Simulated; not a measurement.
**BaMg3F8: the cell at several levels of theory**

How does the equilibrium cell of BaMg3F8 built on the fluorite host prototype depend on the functional? It is relaxed with PBE, r2SCAN and PBEsol. This is a trial cell built on a prototype, not taken from a measured structure, and it needn't be the compound's ground state.

Code: an electronic-structure code. PAW datasets, plane waves, zero pressure. The cell comes from a prototype generator: it can be a known phase or a hypothetical one. Spin polarisation is off.

## Step 1: The system as given

This is the cell as the run starts from it, not yet at rest; its lengths are not the crystal's.

It is orthorhombic, Cmmm (No. 65); conventional cell a = 7.450 Å, b = 10.536 Å, c = 3.725 Å, 12.18 Å³ an atom. Around Ba lie 8 F at 2.28 Å; around F lie 4 Mg at 2.28 Å; around F lie 2 Ba at 2.28 Å and 2 Mg at 2.28 Å; around Mg lie 8 F at 2.28 Å; around F lie 1 Ba at 2.28 Å and 3 Mg at 2.28 Å.

The structure in full:

```cif
data_structure
_symmetry_space_group_name_H-M 'Cmmm'
_symmetry_Int_Tables_number 65
_cell_length_a 7.4498
_cell_length_b 10.5357
_cell_length_c 3.7249
_cell_angle_alpha 90.000
_cell_angle_beta 90.000
_cell_angle_gamma 90.000
_cell_volume 292.36
loop_
_atom_site_label
_atom_site_type_symbol
_atom_site_symmetry_multiplicity
_atom_site_Wyckoff_symbol
_atom_site_fract_x
_atom_site_fract_y
_atom_site_fract_z
_atom_site_occupancy
Ba1 Ba 2 a 0.00000 0.00000 0.00000 1
F1 F 4 j 0.50000 0.12500 0.50000 1
F2 F 4 j 0.50000 0.37500 0.50000 1
Mg1 Mg 4 f 0.25000 0.75000 0.50000 1
F3 F 8 p 0.75000 0.87500 0.00000 1
Mg2 Mg 2 b 0.50000 0.00000 0.00000 1
```

## Step 2: Relaxing with PBE

Contents of input.yaml:

```yaml
crystal:
  lattice:
    - [3.72491803, -5.2678296, 0.0]
    - [3.72491803, 5.2678296, 0.0]
    - [0.0, 0.0, 3.72491803]
  atoms:
    - { symbol: Ba, position: [0.0, 0.0, 0.0] }
    - { symbol: F, position: [0.375, 0.625, 0.5] }
    - { symbol: F, position: [0.125, 0.875, 0.5] }
    - { symbol: Mg, position: [0.5, 0.0, 0.5] }
    - { symbol: F, position: [0.875, 0.625, 0.0] }
    - { symbol: F, position: [0.625, 0.875, 0.0] }
    - { symbol: Mg, position: [0.0, 0.5, 0.5] }
    - { symbol: F, position: [0.375, 0.125, 0.0] }
    - { symbol: F, position: [0.125, 0.375, 0.0] }
    - { symbol: Mg, position: [0.5, 0.5, 0.0] }
    - { symbol: F, position: [0.875, 0.125, 0.5] }
    - { symbol: F, position: [0.625, 0.375, 0.5] }
kpoints:
  mp_grid: { grid: [4, 4, 6] }
hamiltonian:
  xc: pbe
scf:
  occupations: { method: fermi_dirac, width: 0.02 }
relax:
  f_tol: 0.005
  cell: {}
```

Log:

```text
Engine: dft, x86_64-unknown-linux-gnu
Pseudopotentials: kind: paw
Pseudopotential: Ba, paw, valence charge 10, recommended cutoff 420 eV (normal), Ba.paw
Pseudopotential: F, paw, valence charge 7, recommended cutoff 420 eV (normal), F.paw
Pseudopotential: Mg, paw, valence charge 10, recommended cutoff 420 eV (normal), Mg.paw
Functional definition: PBE
  parameter kappa = 0.804
  parameter beta = 0.06672455060314922
  exchange = pbe_x(kappa = kappa, mu = beta*pi^2/3)
  correlation = pbe_c(beta = beta)
Crystal: 12 atoms, lattice volume = 146.182 Å³
Basis set: ecut = 420 eV, 2885 PW (Γ), exchange–correlation on 90×90×50 points (8 copies of the dense FFT grid, shifted against one another)
Bands: 60, of which v1, the nominal top of the filled ones, is band 48 counted from 1 (47 counted from 0)
Symmetry: 8 space group operations
Space group: Cmmm (ITA 65), of the structure as read, at distance tolerance 5.3e-5 Å
k-points: 28 of 96
Non-local potential: Ba, projectors of the file, l = 0: 3, l = 1: 2, l = 2: 2, l = 3: 2
Non-local potential: F, projectors of the file, l = 0: 2, l = 1: 2, l = 2: 1
Non-local potential: Mg, projectors of the file, l = 0: 3, l = 1: 2, l = 2: 1
PAW form: soft (Blöchl's): semilocal exchange-correlation on the pseudo side does not see the compensation charge
PAW one-centre angular grid: Ba, 194 points (default); XC on 64 Gauss nodes
PAW one-centre angular grid: F, 110 points (default); XC on 64 Gauss nodes
PAW one-centre angular grid: Mg, 110 points (default); XC on 64 Gauss nodes
Initial density: superposition of atomic densities (neutral atoms: chi_scale 0, normalization atom), corrected by the library's trained network
Initial wavefunctions: pseudopotential atomic-orbital guess
Functional: x = pbe(κ = 0.804, μ = 0.2195149727645171), c = pbe(β = 0.06672455060314922)
SCF iter   1: F=—  HF=-18202.696454 eV  |F-HF|=—  |Δ(HF+E_count)|=         —  Δρ=2.56e-3  dr2=1.33e-2  ethr=1.77e-3  ⟨swp⟩=9.2  Hψ=8180  notcnv=0  defer=2
preconditioner: auto → Resta (q_TF=auto, 2.544 Å⁻¹)  ε∞=3.2  [insulator: Δε(μ)=4.479 eV  Ē_g=17.763 eV  σ=0.020 eV  W_gap=1.00  n_scr=36 (ndim 8)  ℏωp=26.1 eV  f_vac=0.095  D(μ)=0.00/eV (n_scr^D=0)  ε∞_Penn≈3.2]
SCF iter   2: F=—  HF=-18202.695574 eV  |F-HF|=—  |Δ(HF+E_count)|=   8.80e-4  Δρ=1.25e-3  dr2=3.34e-3  ethr=1.39e-5  ⟨swp⟩=2.8  Hψ=2833  notcnv=0  defer=84
SCF iter   3: F=—  HF=-18202.695772 eV  |F-HF|=—  |Δ(HF+E_count)|=   1.98e-4  Δρ=5.44e-4  dr2=1.14e-3  ethr=3.48e-6  ⟨swp⟩=2.0  Hψ=2446  notcnv=0  defer=84
SCF iter   4: F=—  HF=-18202.695806 eV  |F-HF|=—  |Δ(HF+E_count)|=   3.41e-5  Δρ=1.23e-4  dr2=1.61e-5  ethr=1.18e-6  ⟨swp⟩=2.1  Hψ=2603  notcnv=0  defer=84
SCF iter   5: F=—  HF=-18202.696428 eV  |F-HF|=—  |Δ(HF+E_count)|=   6.22e-4  Δρ=6.26e-5  dr2=3.32e-6  ethr=1.68e-8  ⟨swp⟩=2.0  Hψ=3024  notcnv=0  defer=84
SCF iter   6: F=—  HF=-18202.696429 eV  |F-HF|=—  |Δ(HF+E_count)|=   9.81e-7  Δρ=3.65e-5  dr2=1.08e-6  ethr=3.46e-9  ⟨swp⟩=2.0  Hψ=2597  notcnv=0  defer=84
SCF iter   7: F=-18202.696429 eV  HF=-18202.696429 eV  |F-HF|=3.16e-8  |Δ(HF+E_count)|=   1.38e-7  Δρ=5.01e-6  dr2=2.33e-8  ethr=1.04e-10  ⟨swp⟩=3.0  Hψ=6733  notcnv=0
SCF 1 converged in 7 iterations: F = -18202.696429 eV  dr2 = 2.33e-8
relax step   1: F+E_penalty+E_count = -18202.69642885 eV  Δ(F+E_penalty+E_count) = +0.000e0 eV  max|allowed force component| = 4.198e0 eV/Å  Δτ_max = 0.0000 Å  P = +14.248 GPa  Ω = 146.182 Å³  (7 SCF iters, dr2 threshold 1.00e-7 eV, accepted)
[... from here on, the SCF cycles and remarks between the steps are left out ...]
relax step   2: F+E_penalty+E_count = -18205.45426837 eV  Δ(F+E_penalty+E_count) = -2.758e0 eV  max|allowed force component| = 1.310e0 eV/Å  Δτ_max = 0.1949 Å  P = +0.243 GPa  Ω = 154.797 Å³  energy of the carried Pulay correction = -3.291e-2 eV  (7 SCF iters, dr2 threshold 1.20e-6 eV, accepted)
relax step   3: F+E_penalty+E_count = -18205.86343199 eV  Δ(F+E_penalty+E_count) = -4.092e-1 eV  max|allowed force component| = 4.439e-1 eV/Å  Δτ_max = 0.1237 Å  P = +0.275 GPa  Ω = 152.009 Å³  energy of the carried Pulay correction = -2.247e-2 eV  (7 SCF iters, dr2 threshold 1.20e-6 eV, accepted)
relax step   4: F+E_penalty+E_count = -18205.93831250 eV  Δ(F+E_penalty+E_count) = -7.488e-2 eV  max|allowed force component| = 1.432e-1 eV/Å  Δτ_max = 0.0748 Å  P = +0.107 GPa  Ω = 151.450 Å³  energy of the carried Pulay correction = -2.035e-2 eV  (7 SCF iters, dr2 threshold 1.20e-6 eV, accepted)
relax step   5: F+E_penalty+E_count = -18205.95419704 eV  Δ(F+E_penalty+E_count) = -1.588e-2 eV  max|allowed force component| = 9.484e-2 eV/Å  Δτ_max = 0.0271 Å  P = -0.138 GPa  Ω = 151.663 Å³  energy of the carried Pulay correction = -2.115e-2 eV  (6 SCF iters, dr2 threshold 1.20e-6 eV, accepted)
relax step   6: F+E_penalty+E_count = -18205.97640580 eV  Δ(F+E_penalty+E_count) = -2.221e-2 eV  max|allowed force component| = 1.298e-1 eV/Å  Δτ_max = 0.0544 Å  P = -0.224 GPa  Ω = 151.654 Å³  energy of the carried Pulay correction = -2.112e-2 eV  (6 SCF iters, dr2 threshold 1.20e-6 eV, accepted)
relax step   7: F+E_penalty+E_count = -18205.98567262 eV  Δ(F+E_penalty+E_count) = -9.267e-3 eV  max|allowed force component| = 3.689e-2 eV/Å  Δτ_max = 0.0151 Å  P = +0.012 GPa  Ω = 151.302 Å³  energy of the carried Pulay correction = -1.979e-2 eV  (5 SCF iters, dr2 threshold 1.14e-6 eV, accepted)
relax step   8: F+E_penalty+E_count = -18205.98588589 eV  Δ(F+E_penalty+E_count) = -2.133e-4 eV  max|allowed force component| = 1.227e-3 eV/Å  Δτ_max = 0.0031 Å  P = +0.013 GPa  Ω = 151.335 Å³  energy of the carried Pulay correction = -1.991e-2 eV  (5 SCF iters, dr2 threshold 8.50e-8 eV, accepted)
relax step   9: F+E_penalty+E_count = -18206.05117421 eV  Δ(F+E_penalty+E_count) = -6.529e-2 eV  max|allowed force component| = 2.783e-3 eV/Å  Δτ_max = 0.0000 Å  P = +0.761 GPa  Ω = 151.335 Å³  stress off target by 1.36e0 GPa  SCF on the basis re-selected at this cell (its energy is not comparable with the rows above)  (7 SCF iters)
relax step  10: F+E_penalty+E_count = -18206.05473797 eV  Δ(F+E_penalty+E_count) = -3.564e-3 eV  max|allowed force component| = 7.630e-2 eV/Å  Δτ_max = 0.0405 Å  P = -0.088 GPa  Ω = 153.177 Å³  energy of the carried Pulay correction = -7.967e-3 eV  (7 SCF iters, dr2 threshold 1.20e-6 eV, accepted)
relax step  11: F+E_penalty+E_count = -18206.06139044 eV  Δ(F+E_penalty+E_count) = -6.652e-3 eV  max|allowed force component| = 2.802e-3 eV/Å  Δτ_max = 0.0204 Å  P = +0.030 GPa  Ω = 152.896 Å³  energy of the carried Pulay correction = -6.619e-3 eV  (6 SCF iters, dr2 threshold 4.26e-7 eV, accepted)
relax step  12: F+E_penalty+E_count = -18206.07226077 eV  Δ(F+E_penalty+E_count) = -1.087e-2 eV  max|allowed force component| = 2.212e-3 eV/Å  Δτ_max = 0.0000 Å  P = +0.097 GPa  Ω = 152.896 Å³  stress off target by 2.73e-1 GPa  SCF on the basis re-selected at this cell (its energy is not comparable with the rows above)  (7 SCF iters)
relax step  13: F+E_penalty+E_count = -18206.07175711 eV  Δ(F+E_penalty+E_count) = +5.037e-4 eV  max|allowed force component| = 1.633e-2 eV/Å  Δτ_max = 0.0048 Å  P = -0.038 GPa  Ω = 153.250 Å³  energy of the carried Pulay correction = -1.467e-3 eV  (5 SCF iters, dr2 threshold 1.87e-7 eV, accepted)
relax step  14: F+E_penalty+E_count = -18206.07206796 eV  Δ(F+E_penalty+E_count) = -3.109e-4 eV  max|allowed force component| = 1.148e-3 eV/Å  Δτ_max = 0.0026 Å  P = +0.004 GPa  Ω = 153.200 Å³  energy of the carried Pulay correction = -1.279e-3 eV  (5 SCF iters, dr2 threshold 1.67e-8 eV, accepted)
relax step  15: F+E_penalty+E_count = -18206.07322151 eV  Δ(F+E_penalty+E_count) = -1.154e-3 eV  max|allowed force component| = 1.071e-3 eV/Å  Δτ_max = 0.0000 Å  P = +0.010 GPa  Ω = 153.200 Å³  stress off target by 5.50e-2 GPa  SCF on the basis re-selected at this cell (its energy is not comparable with the rows above)  (6 SCF iters)
relax step  16: F+E_penalty+E_count = -18206.07309678 eV  Δ(F+E_penalty+E_count) = +1.247e-4 eV  max|allowed force component| = 1.638e-4 eV/Å  Δτ_max = 0.0011 Å  P = +0.004 GPa  Ω = 153.242 Å³  energy of the carried Pulay correction = -1.897e-4 eV  (5 SCF iters, dr2 threshold 7.55e-9 eV, accepted)
relax step  17: F+E_penalty+E_count = -18206.07315147 eV  Δ(F+E_penalty+E_count) = -5.469e-5 eV  max|allowed force component| = 1.836e-4 eV/Å  Δτ_max = 0.0000 Å  P = +0.005 GPa  Ω = 153.242 Å³  stress off target by 2.32e-2 GPa  SCF on the basis re-selected at this cell (its energy is not comparable with the rows above)  (6 SCF iters)
basis re-selected at this cell: Δ(F+E_penalty+E_count) = -5.469e-5 eV, ΔP = +0.001 GPa vs the last step (what re-selecting the basis moved, of the pressure what is left beyond the Pulay correction that the steps carried, after the strain that the cell walked since its last selection, with what the two solves' SCF thresholds leave and, on support functions, any second-order correction that the steps lacked; it is no measure of the basis error at this ecutwfc). This SCF's stress stands 2.32e-2 GPa from its target on what of the cell is left free (relax.cell.stress_tol is 5.00e-2 GPa) and its largest allowed force component is 1.84e-4 eV/Å (relax.f_tol is 5.00e-3 eV/Å): within both
SCF converged after 6 iterations
Free energy (F): -18206.073151 eV
Harris-Foulkes:  -18206.073151 eV  (|F-HF|=5.09e-11)
Internal energy: -18206.073151 eV  (E = F + TS)
E sigma→0 (E₀):  -18206.073151 eV
Fermi energy:    6.669966 eV
--- Per-component energies (eV) ---
  E_band       = -1274.788706
  E_kinetic    = 2061.629204
  E_local      = -9590.240888  (includes V_loc(G=0)·N_el)
  E_nonlocal   = 928.873388
  E_hartree    = 3526.897868
  E_xc         = -900.446928
  E_vxc        = -1075.056776  (∫ρ·V_xc dr)
  E_paw        = -7710.158539  (= ΣΔE_a)
  E_vpaw       = -653.805787  (= ΣTr[D̂ρ^β])
  E_aug_tail   = 0.016633  (compensation charges beyond the density's cutoff)
  E_ewald      = -6522.643891
  E_smearing   = -0.000000  (= −TS)
  E_closure    = 0.000000  (closes the sum)
  Σ components = -18206.073151   (vs F -18206.073151, Δ=0.00e0)
--- Forces (eV/Å), atoms counted from 1 ---
  atom   1  Ba     0.00000000     0.00000000     0.00000000
  atom   2  F      0.00000000    -0.00014973    -0.00000000
  atom   3  F     -0.00000000    -0.00004540    -0.00000000
  atom   4  Mg     0.00000000     0.00000000     0.00000000
  atom   5  F     -0.00002098    -0.00018360    -0.00000000
  atom   6  F     -0.00002098     0.00018360    -0.00000000
  atom   7  Mg     0.00000000     0.00000000     0.00000000
  atom   8  F      0.00002098    -0.00018360     0.00000000
  atom   9  F      0.00002098     0.00018360     0.00000000
  atom  10  Mg     0.00000000     0.00000000     0.00000000
  atom  11  F      0.00000000     0.00004540     0.00000000
  atom  12  F     -0.00000000     0.00014973     0.00000000
  max |Σ_I F_I| component: 4.20e-19 eV/Å
--- Stress (GPa, compression-positive) ---
        0.023227       0.000000       0.000000
        0.000000       0.004686      -0.000000
        0.000000      -0.000000      -0.013585
  P = ⅓ Tr σ = 0.0048 GPa (0.048 kbar)
--- Band table (eV; the first three rows and the last of 28) ---
  k-point 0: bands = ["-68.5875", "-68.5874", "-68.1546", "-35.3610", "-35.3604", "-35.3463", "-35.3437", "-35.3192", "-35.3191", "-34.9869", "-34.8944", "-34.8451", "-20.2194", "-16.8663", "-16.7938", "-16.6225", "-16.4499", "-16.4202", "-16.3471", "-15.6307", "-15.1635", "-5.3407", "-5.0036", "-4.6074", "0.3064", "0.6332", "0.8475", "1.2923", "1.3289", "1.3928", "1.4527", "1.5678", "1.8785", "1.9607", "1.9982", "2.0329", "2.1209", "2.1624", "2.4361", "2.5238", "2.5454", "2.7298", "2.9160", "3.0582", "3.3774", "3.5540", "3.7957", "4.2147", "9.0517", "10.2083", "12.7778", "12.9256", "12.9901", "14.0670", "14.2690", "14.2900", "14.8069", "15.0557", "15.1011", "15.4149"]
[... 3 lines left out ...]
--- Relaxed structure (13 steps of the walk, 13 accepted, 4 SCFs on fresh bases) ---
  F+E_penalty+E_count = -18206.07315147 eV   max|allowed force component| = 1.836e-4 eV/Å   (the final SCF, on the basis selected at the relaxed cell)
  cell:  # Å, volume = 153.2420 Å³
    - [3.9563972876279907, -5.619689714070639, 2.3514729025033016e-18]
    - [3.9563972876279907, 5.619689714070639, -2.3514729025033024e-18]
    - [-4.213186694537079e-34, -1.6627424341119518e-18, 3.4461620526381673]
  atoms:
    - { symbol: Ba, position: [-7.213038066325683e-19, -9.86291553592927e-19, -6.059057234015946e-36] }
    - { symbol: F, position: [0.39442874689963525, 0.605571253100365, 0.5] }
    - { symbol: F, position: [0.17135865713300846, 0.8286413428669918, 0.5] }
    - { symbol: Mg, position: [0.5000000000000001, 7.3969494701316e-20, 0.5] }
    - { symbol: F, position: [0.8739391535607802, 0.5999814422221207, -1.8807910961665083e-18] }
    - { symbol: F, position: [0.5999814422221207, 0.8739391535607802, 1.880791096166508e-18] }
    - { symbol: Mg, position: [-7.396949470131594e-20, 0.5000000000000001, 0.5] }
    - { symbol: F, position: [0.40001855777787965, 0.12606084643922003, -1.880791096166507e-18] }
    - { symbol: F, position: [0.12606084643922003, 0.40001855777787965, 1.880791096166508e-18] }
    - { symbol: Mg, position: [0.5000000000000001, 0.5000000000000001, -4.875867533818299e-35] }
    - { symbol: F, position: [0.8286413428669918, 0.17135865713300846, 0.5] }
    - { symbol: F, position: [0.605571253100365, 0.39442874689963525, 0.5] }
```

Run time: 30 s. Hardware: 1 × NVIDIA H100 80GB HBM3 with 2 threads of AMD EPYC 7R13 (Zen 3), shared host; peak host memory 1.2 GiB.

The path of the relaxation:

```
step  energy change (meV/atom)  largest force (eV/Å)  pressure (GPa)  volume (Å³/atom)
   1                       0.0                4.1981           14.25            12.182
   2                    -229.8                1.3104            0.24            12.900
   3                    -263.9                0.4439            0.28            12.667
   4                    -270.2                0.1432            0.11            12.621
   5                    -271.5                0.0948           -0.14            12.639
   6                    -273.3                0.1298           -0.22            12.638
   7                    -274.1                0.0369            0.01            12.608
   8                    -274.1                0.0012            0.01            12.611
   9                    -279.6                0.0028            0.76            12.611
  10                    -279.9                0.0763           -0.09            12.765
  11                    -280.4                0.0028            0.03            12.741
  12                    -281.3                0.0022            0.10            12.741
  13                    -281.3                0.0163           -0.04            12.771
  14                    -281.3                0.0011            0.00            12.767
  15                    -281.4                0.0011            0.01            12.767
  16                    -281.4                0.0002            0.00            12.770
  17                    -281.4                0.0002            0.00            12.770
```

Steps 9, 12, 15 solve the same cell on a plane-wave basis chosen anew, so the energy can jump there without a move.

The table lists every geometry solved, with passes on a fresh basis, whose energies don't compare exactly with the rows above.

|  | before | after | change |
| --- | --- | --- | --- |
| a (Å) | 7.450 | 7.913 | +6.21 % |
| b (Å) | 10.536 | 11.239 | +6.68 % |
| c (Å) | 3.725 | 3.446 | -7.48 % |
| volume (Å³/atom) | 12.182 | 12.770 | +4.83 % |
| shortest distance (Å) | 2.281 | 2.092 | -8.28 % |
| space group | Cmmm | Cmmm | same |

(Part 1 of 3 ends here.)
